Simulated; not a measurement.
# ZrB2: the cost of one run

Program: an electronic-structure code. Level of theory: reference: DFT r2SCAN, plane waves, PAW, scalar-relativistic, no spin polarisation. These are calculated values, not measurements.

1 further run of the same task is left out (set aside as unsound or not needed).

### Step 1. The starting structure

It takes space group P1 (No. 1, triclinic). Conventional cell: a = 3.252 Å, b = 4.889 Å, c = 4.889 Å, α = 97.71°, β = 108.22°, γ = 107.17°. Zr (site symmetry 1) is surrounded by 12 B at 2.50 to 2.81 Å. Zr (site symmetry 1) has 12 B at 2.47 to 2.82 Å as nearest neighbours. B (site symmetry 1) has 3 B at 1.80 to 2.11 Å and 4 Zr at 2.47 to 2.68 Å as nearest neighbours. B (site symmetry 1) has 3 B at 1.74 to 2.12 Å and 3 Zr at 2.50 to 2.60 Å as nearest neighbours. B (site symmetry 1) is surrounded by 3 B at 1.80 to 2.12 Å and 4 Zr at 2.56 to 2.66 Å. B (site symmetry 1) is surrounded by 3 B at 1.74 to 2.11 Å and 3 Zr at 2.50 to 2.59 Å.

Coordinates:

```cif
data_structure
_symmetry_space_group_name_H-M 'P1'
_symmetry_Int_Tables_number 1
_cell_length_a 3.2522
_cell_length_b 4.8890
_cell_length_c 4.8895
_cell_angle_alpha 97.715
_cell_angle_beta 108.218
_cell_angle_gamma 107.169
_cell_volume 68.32
loop_
_atom_site_label
_atom_site_type_symbol
_atom_site_symmetry_multiplicity
_atom_site_Wyckoff_symbol
_atom_site_fract_x
_atom_site_fract_y
_atom_site_fract_z
_atom_site_occupancy
Zr1 Zr 1 a 0.95644 0.97291 0.98228 1
Zr2 Zr 1 a 0.96066 0.48330 0.48362 1
B1 B 1 a 0.36099 0.10131 0.57593 1
B2 B 1 a 0.35639 0.59014 0.09784 1
B3 B 1 a 0.62164 0.41021 0.89723 1
B4 B 1 a 0.63181 0.91315 0.38162 1
```

### Step 2. Baseline

input.yaml

```yaml
crystal:
  lattice:
    - [1.63962906, 2.76763653, -3.68225585]
    - [-1.69512576, 2.77537187, -0.01888761]
    - [1.68091578, 2.74286088, 3.68152538]
  atoms:
    - { symbol: Zr, position: [0.017719, 0.956442, 0.02709] }
    - { symbol: Zr, position: [0.516376, 0.960664, 0.516695] }
    - { symbol: B, position: [0.424067, 0.360994, 0.898691] }
    - { symbol: B, position: [0.902161, 0.356386, 0.409859] }
    - { symbol: B, position: [0.102769, 0.62164, 0.589785] }
    - { symbol: B, position: [0.61838, 0.63181, 0.086849] }
kpoints:
  mp_grid: { grid: [4, 6, 4], shift: [0.5, 0.5, 0.5] }
magnetization:
  spin_polarized: false
scf:
  occupations: { method: cold, width: 0.0313 }
hamiltonian:
  pseudopotentials: { kind: paw }
  xc: r2scan
basis:
  ecutwfc: 500
output:
  forces: true
  stress: true
  eigenvalues: true
  write_density: true
  write_potential: true
  elf: true
  volumetric_format: npy
```

Run with:

```console
dft run input.yaml --threads 1 --pin off --max-ram 2560MiB --backend cpu --events-out ev --progress --plain --runs-dir out
```

Q: Estimate wall time and peak memory on 1 thread of an x86-64 CPU, shared host.

About 15 s, with a peak of 0.52 GiB.
